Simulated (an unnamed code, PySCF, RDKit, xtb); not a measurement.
# Solving CH3LiS2, step by step, part 2 of 2

Only the formula CH3LiS2 is given. Aim: find the structure of lowest free energy at 200 K, then its properties.

xtb, the unnamed code and PySCF; isolated molecules.

## Step 11: The ranking

Energies in kcal/mol from c963a; G adds the thermal terms to the CCSD(T)/def2-TZVP energy.

```csv
label,SMILES,spin,B3LYP/6-31G*,HF/def2-TZVP,MP2/def2-TZVP,CCSD(T)/def2-TZVP,G,share at equilibrium,T1
c963a,[CH3][S]1[Li][S]1 ‡,singlet,0.0,0.0,0.0,0.0,0.0,100.0 %,0.012
c639a,[Li]1[S][CH2][SH]1 ‡,singlet,5.9,6.7,6.3,6.3,5.1,< 0.1 %,0.011
c963at,[CH3][S][Li][S] ‡,triplet,36.2,28.5,54.3,48.0,45.8,< 0.1 %,0.026
```

‡ marks the bonded skeleton alone, with all bonds drawn single: no Lewis structure was assigned that passes a check against the bond lengths.

Lowest found: c963a, `[CH3][S]1[Li][S]1` ‡, a singlet of point group C1. Bond lengths: Li2–S3 2.194 Å, C1–S4 1.839 Å, Li2–S4 2.351 Å, S3–S4 2.134 Å, C1–H5 1.092 Å, C1–H6 1.094 Å, C1–H7 1.095 Å. Some angles: Li2–S3–S4 65.8°, S3–Li2–S4 55.9°, C1–S4–Li2 106.7°, C1–S4–S3 104.0°, Li2–S4–S3 58.3°, S4–C1–H5 109.2°, S4–C1–H6 111.3°, S4–C1–H7 107.3°, H5–C1–H6 109.4°, H5–C1–H7 109.6°.

```xyz
7

C    -0.8190    3.1889    0.0428
Li   -3.3254    1.1927   -1.0180
S    -1.6822    0.1742    0.0184
S    -2.1223    2.1195    0.7771
H     0.1575    2.8763    0.4198
H    -0.8229    3.1280   -1.0490
H    -1.0238    4.2172    0.3592
```

‡ marks the bonded skeleton alone, with all bonds drawn single: no Lewis structure was assigned that passes a check against the bond lengths.

## Step 12: Density, orbitals and dipole (PBE0/def2-TZVPD)

Contents of input.yaml:

```yaml
crystal:
  periodic: [false, false, false]
  atoms:
    - {symbol: C, position_ang: [-0.818991, 3.188873, 0.042782]}
    - {symbol: Li, position_ang: [-3.325432, 1.192722, -1.017972]}
    - {symbol: S, position_ang: [-1.682176, 0.174248, 0.018357]}
    - {symbol: S, position_ang: [-2.122284, 2.119536, 0.777100]}
    - {symbol: H, position_ang: [0.157549, 2.876305, 0.419836]}
    - {symbol: H, position_ang: [-0.822881, 3.128033, -1.049032]}
    - {symbol: H, position_ang: [-1.023795, 4.217151, 0.359173]}
basis:
  gaussian: {orbitals: def2-TZVPD}
hamiltonian: {xc: pbe0}
output: {forces: true, orbitals: {seedname: orbitals}}
```

Run with:

```console
dft run input.yaml --threads 1 --pin off --max-ram 2610MiB --events-out events.jsonl --progress --plain --runs-dir runs
```

Standard output, shortened:

```text
Warning: RAYON_NUM_THREADS=1 ignored (pool sized by the plan → 1); use --threads N
Functional definition: PBE0
  name "PBE0"
[...]
1122 factors; their error is unknown
[...]
mean field -22954.58122174 eV, -843.5653007248 hartree, gradient 2.5e-5 eV, S^2 0.000000; 0 other end points of the search recorded, 0 dependent functions left out
[...]
reference -22954.58126855 eV, -843.5653024451 hartree; 22, 22 occupied and 151, 151 virtual orbitals, 1122 factors
Total energy: -22954.58126855 eV, -843.5653024451 hartree
Atom 0 at    -0.818991     3.188873     0.042782 Å, force    -0.255859    -0.252052     0.120284 eV/Å
Atom 1 at    -3.325432     1.192722    -1.017972 Å, force     0.169339    -0.026509     0.176612 eV/Å
Atom 2 at    -1.682176     0.174248     0.018357 Å, force    -0.272491     0.899012     0.227010 eV/Å
Atom 3 at    -2.122284     2.119536     0.777100 Å, force     0.519820    -0.490773    -0.636640 eV/Å
Atom 4 at     0.157549     2.876305     0.419836 Å, force    -0.117312    -0.006402    -0.008308 eV/Å
Atom 5 at    -0.822881     3.128033    -1.049032 Å, force    -0.023386    -0.020242     0.126785 eV/Å
Atom 6 at    -1.023795     4.217151     0.359173 Å, force    -0.020110    -0.103035    -0.005743 eV/Å
Dipole moment:    -0.689997     0.584145    -0.754900 e Å
```

Wall time 8.4 s (1 thread of Intel Xeon Platinum 8259CL at 2.50GHz (Skylake/Cascade Lake), shared host).

## Step 13: Frequencies after a tight-binding relaxation (GFN2-xTB)

Contents of start.xyz:

```xyz
7
c963a
C     -0.818991     3.188873     0.042782
Li    -3.325432     1.192722    -1.017972
S     -1.682176     0.174248     0.018357
S     -2.122284     2.119536     0.777100
H      0.157549     2.876305     0.419836
H     -0.822881     3.128033    -1.049032
H     -1.023795     4.217151     0.359173
```

Run with:

```console
xtb start.xyz --gfn 2 --ohess tight
```

Standard output, shortened:

```text
* xtb version 6.7.1
[...]
          :  # basis functions                  31          :
[...]
          :  # electrons                        20          :
[...]
          :  Hamiltonian                  GFN2-xTB          :
[...]
          :  net charge                          0          :
          :  unpaired electrons                  0          :
[...]
   *** convergence criteria satisfied after 12 iterations ***
[...]
   *** GEOMETRY OPTIMIZATION CONVERGED AFTER 10 ITERATIONS ***
[...]
   *** convergence criteria satisfied after 3 iterations ***
[...]
         ::                     SUMMARY                     ::
         :::::::::::::::::::::::::::::::::::::::::::::::::::::
         :: total energy             -10.462076355923 Eh    ::
         :: gradient norm              0.000131805778 Eh/a0 ::
         :: HOMO-LUMO gap              1.901720572704 eV    ::
         ::.................................................::
         :: SCC energy               -10.535527634778 Eh    ::
         :: -> isotropic ES            0.048623219467 Eh    ::
         :: -> anisotropic ES         -0.003432357317 Eh    ::
         :: -> anisotropic XC          0.010493052953 Eh    ::
         :: -> dispersion             -0.004230438198 Eh    ::
         :: repulsion energy           0.073451278855 Eh    ::
         :: add. restraining           0.000000000000 Eh    ::
         :: total charge              -0.000000000000 e     ::
         :::::::::::::::::::::::::::::::::::::::::::::::::::::
[...]
        10        2.0000           -0.3271915              -8.9033 (HOMO)
        11                         -0.2573045              -7.0016 (LUMO)
[...]
     #   Z          covCN         q      C6AA      α(0)
     1   6 C        3.745    -0.041    21.370     6.594
     2   3 Li       1.434     0.586    32.545    17.256
     3  16 S        1.740    -0.484   162.753    21.474
     4  16 S        2.617    -0.220   150.464    20.645
     5   1 H        0.925     0.061     2.182     2.310
     6   1 H        0.925     0.044     2.395     2.420
     7   1 H        0.925     0.053     2.282     2.362
[...]
          | TOTAL ENERGY              -10.462076355923 Eh   |
          | TOTAL ENTHALPY            -10.415398781814 Eh   |
          | TOTAL FREE ENERGY         -10.452859810498 Eh   |
          | GRADIENT NORM               0.000131744960 Eh/α |
[...]
```

## Step 14: Electronic excitations (TD-PBE0/def2-SVPD)

An in-house driver calls PySCF's response routines at TD-PBE0/def2-SVPD; it has no typed input.

Standard output:

```text
coarse grid: 7272 points
cycle   1  E = -843.1439029049  dE =  1.091e-01  |g| = 2.918e-01  |ddm| = 3.004e+00
cycle   2  E = -843.1245201099  dE =  1.938e-02  |g| = 3.882e-01  |ddm| = 1.215e+00
cycle   3  E = -843.1774540654  dE = -5.293e-02  |g| = 6.067e-02  |ddm| = 6.781e-01
cycle   4  E = -843.1784957125  dE = -1.042e-03  |g| = 2.188e-02  |ddm| = 1.174e-01
cycle   5  E = -843.1786415033  dE = -1.458e-04  |g| = 4.761e-03  |ddm| = 3.762e-02
cycle   6  E = -843.1786490306  dE = -7.527e-06  |g| = 8.042e-04  |ddm| = 9.830e-03
final grid: 61664 points
cycle   7  E = -843.2514922715  dE = -3.580e-05  |g| = 7.504e-03  |ddm| = 5.464e-02
cycle   8  E = -843.2514822893  dE =  9.982e-06  |g| = 9.496e-03  |ddm| = 2.181e-02
cycle   9  E = -843.2515075835  dE = -2.529e-05  |g| = 7.441e-04  |ddm| = 1.252e-02
cycle  10  E = -843.2515077488  dE = -1.654e-07  |g| = 1.402e-04  |ddm| = 1.369e-03
cycle  11  E = -843.2515077531  dE = -4.262e-09  |g| = 8.211e-05  |ddm| = 3.270e-04
cycle  12  E = -843.2515077554  dE = -2.297e-09  |g| = 1.880e-05  |ddm| = 1.545e-04
cycle  13  E = -843.2515077555  dE = -1.235e-10  |g| = 4.220e-06  |ddm| = 3.594e-05
converged SCF energy = -843.2515077555

Static polarisability (au): isotropic 70.104, principal 60.774 64.079 85.458

Singlet excitations
state   eV       nm        f      main configurations
  1   3.4620    358.1   0.01374   H->L 0.98
  2   3.6755    337.3   0.00463   H->L+1 0.96
  3   3.9461    314.2   0.01489   H-1->L 0.97
  4   4.1144    301.3   0.00600   H-1->L+1 0.94
  5   4.5941    269.9   0.00447   H->L+2 0.95
  6   5.1379    241.3   0.00829   H-1->L+2 0.64, H->L+3 0.30
  7   5.3341    232.4   0.05146   H->L+3 0.61, H-1->L+2 0.28
  8   5.4374    228.0   0.04733   H->L+4 0.85

Triplet excitations (Tamm-Dancoff, eV): 2.9992 3.3539 3.4028
```

The roots found:

```csv
excited state,energy (eV),strength
1,3.462,0.0137
2,3.675,0.0046
3,3.946,0.0149
4,4.114,0.0060
5,4.594,0.0045
6,5.138,0.0083
7,5.334,0.0515
8,5.437,0.0473
```

## Step 15: NMR shieldings (GIAO PBE0/pcSseg-1)

An in-house driver calls PySCF's response routines at GIAO PBE0/pcSseg-1; it has no typed input.

Standard output:

```text
coarse grid: 7272 points
cycle   1  E = -843.4214267758  dE =  1.370e-01  |g| = 3.038e-01  |ddm| = 2.363e+00
cycle   2  E = -843.4046753530  dE =  1.675e-02  |g| = 3.986e-01  |ddm| = 1.058e+00
cycle   3  E = -843.4559102088  dE = -5.123e-02  |g| = 6.122e-02  |ddm| = 6.194e-01
cycle   4  E = -843.4568072440  dE = -8.970e-04  |g| = 2.445e-02  |ddm| = 9.382e-02
cycle   5  E = -843.4569652788  dE = -1.580e-04  |g| = 4.285e-03  |ddm| = 3.044e-02
cycle   6  E = -843.4569704555  dE = -5.177e-06  |g| = 1.560e-03  |ddm| = 6.697e-03
final grid: 61664 points
cycle   7  E = -843.4754243966  dE = -3.684e-05  |g| = 8.543e-03  |ddm| = 2.919e-02
cycle   8  E = -843.4754123025  dE =  1.209e-05  |g| = 1.080e-02  |ddm| = 1.778e-02
cycle   9  E = -843.4754420377  dE = -2.974e-05  |g| = 7.208e-04  |ddm| = 1.022e-02
cycle  10  E = -843.4754421670  dE = -1.294e-07  |g| = 1.474e-04  |ddm| = 8.274e-04
cycle  11  E = -843.4754421707  dE = -3.703e-09  |g| = 9.192e-05  |ddm| = 2.786e-04
cycle  12  E = -843.4754421733  dE = -2.588e-09  |g| = 1.521e-05  |ddm| = 1.378e-04
cycle  13  E = -843.4754421734  dE = -7.083e-11  |g| = 3.362e-06  |ddm| = 2.408e-05
converged SCF energy = -843.4754421734

GIAO shielding tensors (ppm)
atom      isotropic    diamagn.    paramagn.     s11        s22        s33       span
  0 C      151.619     249.552     -97.933    122.207    146.220    186.431     64.223
  1 Li      87.094     102.206     -15.111     80.866     82.853     97.564     16.698
  2 S      386.605    1056.155    -669.550     61.334    326.978    771.503    710.169
  3 S      570.727    1055.110    -484.383    303.608    629.077    779.497    475.889
  4 H       29.025      30.058      -1.033     24.572     26.802     35.700     11.128
  5 H       29.838      29.623       0.216     25.483     28.076     35.957     10.474
  6 H       29.417      27.287       2.131     24.180     26.103     37.969     13.789
```

Isotropic shieldings (absolute, not shifts):

```csv
atoms,shielding (ppm)
C1,151.6
Li2,87.1
S3,386.6
S4,570.7
H5,29.02
H6,29.84
H7,29.42
```

## Step 16: The cation at the same geometry (PBE0/def2-TZVPD)

Edit input.yaml of step 12 so:

```diff
@@ -12,3 +12,4 @@
   gaussian: {orbitals: def2-TZVPD}
+magnetization: {spin_polarized: true, initial_magnetization: 1}
+total_charge: 1
 hamiltonian: {xc: pbe0}
-output: {forces: true, orbitals: {seedname: orbitals}}
```

Run with:

```console
dft run input.yaml --threads 1 --pin off --max-ram 2610MiB --events-out events.jsonl --progress --plain --runs-dir runs
```

Standard output:

```text
Warning: RAYON_NUM_THREADS=1 ignored (pool sized by the plan → 1); use --threads N
[... 2 set-up lines as earlier in the session ...]
  parameter a = 0.25
  parameter kappa = 0.804
  parameter beta = 0.06672455060314922
  exchange = (1 - a)*pbe_x(kappa = kappa, mu = beta*pi^2/3) + a*exact_x
  correlation = pbe_c(beta = beta)
1122 factors; their error is unknown
mean field evaluation 1: about -22938.6026 eV, gradient 4.2e1 eV
mean field evaluation 2: about -22933.8681 eV, gradient 4.8e1 eV
mean field evaluation 4: about -22946.6572 eV, gradient 6.3e0 eV
mean field evaluation 8: about -22946.8951 eV, gradient 1.8e-1 eV
mean field evaluation 16: about -22946.9444 eV, gradient 1.0e-2 eV
mean field evaluation 32: about -22946.6124 eV, gradient 3.8e0 eV
mean field -22946.94438098 eV, -843.2846520036 hartree, gradient 1.1e-5 eV, S^2 0.756449; 2 other end points of the search recorded, 0 dependent functions left out
reference -22946.94442508 eV, -843.2846536240 hartree; 22, 21 occupied and 151, 152 virtual orbitals, 1122 factors
Total energy: -22946.94442508 eV, -843.2846536240 hartree
```

It took 21 s on 1 thread of Intel Xeon Platinum 8259CL at 2.50GHz (Skylake/Cascade Lake), shared host; peak memory 0.49 GiB.

Difference from the parent: 7.64 eV.

## Step 17: The anion at the same geometry (PBE0/def2-TZVPD)

Edit input.yaml of step 16 so:

```diff
@@ -11,5 +11,11 @@
 basis:
-  gaussian: {orbitals: def2-TZVPD}
-magnetization: {spin_polarized: true, initial_magnetization: 1}
-total_charge: 1
-hamiltonian: {xc: pbe0}
+  gaussian:
+    orbitals: def2-TZVPD
+total_charge: -1
+magnetization:
+  spin_polarized: true
+  initial_magnetization: 1
+hamiltonian:
+  xc: {name: PBE0}
+scf:
+  lower_state_search: off
```

Run with:

```console
dft run input.yaml --threads 1 --pin off --max-ram 2610MiB --events-out events.jsonl --progress --plain --runs-dir runs
```

Standard output, shortened:

```text
Warning: RAYON_NUM_THREADS=1 ignored (pool sized by the plan → 1); use --threads N
[... 2 set-up lines as earlier in the session ...]
[...]
1122 factors; their error is unknown
[...]
mean field -22954.93817433 eV, -843.5784184906 hartree, gradient 8.6e-6 eV, S^2 0.750216; 0 other end points of the search recorded, 0 dependent functions left out
reference -22954.93821669 eV, -843.5784200475 hartree; 23, 22 occupied and 150, 151 virtual orbitals, 1122 factors
Total energy: -22954.93821669 eV, -843.5784200475 hartree
Checks for a lower state left out: stability, starts, cluster_reference, orbital_swaps, neighbouring_geometries, increment
```

Run time: 8.4 s. Hardware: 1 thread of Intel Xeon Platinum 8259CL at 2.50GHz (Skylake/Cascade Lake), shared host.

Parent less the species with the added electron: 0.36 eV.

## Step 18: The triplet at the same geometry (PBE0/def2-TZVPD)

Contents of input.yaml:

```yaml
crystal:
  periodic: [false, false, false]
  atoms:
    - symbol: C
      position_ang: [-0.818991, 3.188873, 0.042782]
    - symbol: Li
      position_ang: [-3.325432, 1.192722, -1.017972]
    - symbol: S
      position_ang: [-1.682176, 0.174248, 0.018357]
    - symbol: S
      position_ang: [-2.122284, 2.119536, 0.777100]
    - symbol: H
      position_ang: [0.157549, 2.876305, 0.419836]
    - symbol: H
      position_ang: [-0.822881, 3.128033, -1.049032]
    - symbol: H
      position_ang: [-1.023795, 4.217151, 0.359173]
basis:
  gaussian:
    orbitals: def2-TZVPD
hamiltonian:
  xc: pbe0
magnetization:
  spin_polarized: true
  initial_magnetization: 2
```

Run with:

```console
dft run input.yaml --threads 1 --pin off --max-ram 2610MiB --events-out events.jsonl --progress --plain --runs-dir runs
```

Standard output, shortened:

```text
Warning: RAYON_NUM_THREADS=1 ignored (pool sized by the plan → 1); use --threads N
[... 7 set-up lines as earlier in the session ...]
1122 factors; their error is unknown
mean field evaluation 1: about -22946.4777 eV, gradient 3.1e1 eV
mean field evaluation 2: about -22940.7256 eV, gradient 4.3e1 eV
mean field evaluation 4: about -22951.4130 eV, gradient 3.3e0 eV
mean field evaluation 8: about -22951.4953 eV, gradient 2.3e-1 eV
mean field evaluation 16: about -22951.4378 eV, gradient 1.7e0 eV
mean field evaluation 32: about -22951.5409 eV, gradient 1.3e0 eV
mean field -22951.55682041 eV, -843.4541560260 hartree, gradient 1.4e-5 eV, S^2 2.007947; 7 other end points of the search recorded, 0 dependent functions left out
reference -22951.55687193 eV, -843.4541579194 hartree; 23, 21 occupied and 150, 152 virtual orbitals, 1122 factors
Total energy: -22951.55687193 eV, -843.4541579194 hartree
```

Wall time 35 s (1 thread of Intel Xeon Platinum 8259CL at 2.50GHz (Skylake/Cascade Lake), shared host); peak memory 0.49 GiB.

It lies 3.02 eV above the singlet.

## Step 19: Stability of the closed-shell solution (PBE0/def2-SVP)

Contents of job.py:

```python
# C[S@+]1[Li-][S]1
from pyscf import gto, dft

mol = gto.M(
    atom='''
C     -0.818991     3.188873     0.042782
Li    -3.325432     1.192722    -1.017972
S     -1.682176     0.174248     0.018357
S     -2.122284     2.119536     0.777100
H      0.157549     2.876305     0.419836
H     -0.822881     3.128033    -1.049032
H     -1.023795     4.217151     0.359173
''',
    charge=0,
    max_memory=1860,
    verbose=3,
    basis='def2-svp',
)

mf = dft.RKS(mol, xc='pbe0')
mf = mf.density_fit(auxbasis='def2-universal-jkfit')
mf.max_cycle = 100
mf.grids.level = 3
mf.kernel()
if not mf.converged:
    mf = mf.newton().run(mf.mo_coeff, mf.mo_occ)

etot = mf.e_tot
print('Final energy', etot)
mo_i, mo_e, stable_i, stable_e = mf.stability(internal=True, external=True, return_status=True)
print('stable: internal', stable_i, 'external', stable_e)
```

Run with:

```console
OMP_NUM_THREADS=1 python job.py
```

Standard output:

```text
converged SCF energy = -843.234904018181
Final energy -843.2349040181813
<class 'pyscf.df.df_jk.DFRKS'> wavefunction is stable in the internal stability analysis
<class 'pyscf.df.df_jk.DFRKS'> wavefunction is stable in the real -> complex stability analysis
<class 'pyscf.df.df_jk.DFRKS'> wavefunction is stable in the RHF/RKS -> UHF/UKS stability analysis
stable: internal True external True
```

## Step 20: Results

The summary covers parts 1 to 2.

| quantity | value |
| --- | --- |
| lowest structure found | [CH3][S]1[Li][S]1 ‡, singlet, C1 |
| next finalist | [Li]1[S][CH2][SH]1 ‡, singlet, 5.1 kcal/mol higher in G |
| share at equilibrium, among the finalists | 100.0 % |
| funnel | 48 starts, 32 minima at GFN2-xTB, 12 screening runs, 3 relaxed, 3 ranked |
| harmonic wavenumbers, lowest and highest (B3LYP/6-31G*) | 145 and 3159 cm⁻¹ |
| rotational constants, same geometry | 0.3141, 0.1174, 0.1083 cm⁻¹ |
| dipole moment (PBE0/def2-TZVPD) | 5.66 D |
| HOMO energy (PBE0/def2-TZVPD) | -5.60 eV |
| LUMO energy (PBE0/def2-TZVPD) | -1.14 eV |
| HOMO–LUMO gap (PBE0/def2-TZVPD) | 4.46 eV |
| lowest excitation (TD-PBE0/def2-SVPD) | 3.46 eV (f = 0.014) |
| strongest of the states computed, same level | 5.33 eV (f = 0.051) |
| lowest triplet excitation, same level, Tamm-Dancoff | 3.00 eV |
| vertical ionisation energy | 7.64 eV |
| vertical electron affinity | 0.36 eV |
| vertical triplet less singlet | +3.02 eV |

The lowest structure found is `[CH3][S]1[Li][S]1` ‡. The margin of 5.1 kcal/mol over the next finalist is beyond the usual error of the last level; it says nothing of structures that weren't ranked. B3LYP/6-31G*, HF/def2-TZVP and MP2/def2-TZVP already put its bonding pattern lowest among the structures in one piece. The search is not exhaustive (a finite list of starts, one conformer a finalist), so a lower isomer can't be ruled out. Patterns outside the rules of the enumeration were met only by chance. Bonds to the alkali or alkaline-earth atom are largely ionic, and its place along soft bends is ill-defined.

‡ marks the bonded skeleton alone, with all bonds drawn single: no Lewis structure was assigned that passes a check against the bond lengths.
